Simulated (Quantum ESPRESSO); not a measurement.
A run of Quantum ESPRESSO 7.5 is set up as follows.

The input pw.in:

```
&CONTROL
  calculation = 'scf'
  prefix = 'pwscf'
  outdir = './tmp'
  pseudo_dir = './pseudo'
  tprnfor = .true.
  disk_io = 'low'
/
&SYSTEM
  ibrav = 0
  celldm(1) = 8
  nat = 7
  ntyp = 3
  ecutwfc = 88
  nbnd = 16
  input_dft = 'b3lyp-v1r'
  occupations = 'fixed'
  nqx1 = 1
  nqx2 = 1
  nqx3 = 1
  ecutfock = 176
  assume_isolated = 'mt'
/
&ELECTRONS
  conv_thr = 1d-07
  electron_maxstep = 120
  mixing_beta = 0.5
  adaptive_thr = .true.
/
ATOMIC_SPECIES
S     32.0600 S_ONCV_PBE-1.2.upf
Ga    69.7230 Ga_ONCV_PBE-1.2.upf
H      1.0080 H_ONCV_PBE-1.2.upf
CELL_PARAMETERS alat
  2.8345891869387   0.0000000000000   0.0000000000000
  0.0000000000000   3.0708049525169   0.0000000000000
  0.0000000000000   0.0000000000000   2.8345891869387
ATOMIC_POSITIONS crystal
S      0.3970458300    0.4109461500    0.5263666700
Ga     0.4783875000    0.5956384600    0.5102333300
H      0.4564541700    0.3804384600    0.6153083300
H      0.4667625000    0.3646384600    0.4545666700
H      0.4298125000    0.6159692300    0.3903583300
H      0.4142958300    0.6385923100    0.6148250000
H      0.6051208300    0.5660230800    0.5224916700
K_POINTS gamma
```

pp_density.in

```
&INPUTPP
  prefix = 'pwscf'
  outdir = './tmp'
  filplot = 'density.dat'
  plot_num = 0
/
&PLOT
  nfile = 1
  filepp(1) = 'density.dat'
  iflag = 3
  output_format = 6
  fileout = 'density.cube'
/
```

File pp_potential.in:

```
&INPUTPP
  prefix = 'pwscf'
  outdir = './tmp'
  filplot = 'potential.dat'
  plot_num = 11
/
&PLOT
  nfile = 1
  filepp(1) = 'potential.dat'
  iflag = 3
  output_format = 6
  fileout = 'potential.cube'
/
```

The input pp_elf.in:

```
&INPUTPP
  prefix = 'pwscf'
  outdir = './tmp'
  filplot = 'elf.dat'
  plot_num = 8
/
&PLOT
  nfile = 1
  filepp(1) = 'elf.dat'
  iflag = 3
  output_format = 6
  fileout = 'elf.cube'
/
```

Potentials or basis: SG15 PBE 1.2.

Launch:

```bash
$ OMP_NUM_THREADS=1 pw.x -in pw.in > pw.out
$ OMP_NUM_THREADS=1 pp.x -in pp_density.in > pp_density.out
$ OMP_NUM_THREADS=1 pp.x -in pp_potential.in > pp_potential.out
$ OMP_NUM_THREADS=1 pp.x -in pp_elf.in > pp_elf.out
```

Problem. What does it give for the gap between the frontier levels?

Solution. 6.72 eV.

Problem. Estimate the dipole moment.

Solution. 3.14 D.

Caveat: this is a molecule in a periodic box, so the gap is that between its Kohn-Sham HOMO and LUMO and the box isn't a crystal.

Time and hardware: the B3LYP-V1R single point behind this (7 atoms in its input) took 3 min (wall time) on one thread of Intel Xeon at 2.7 GHz. The host was shared, so the time is rough.
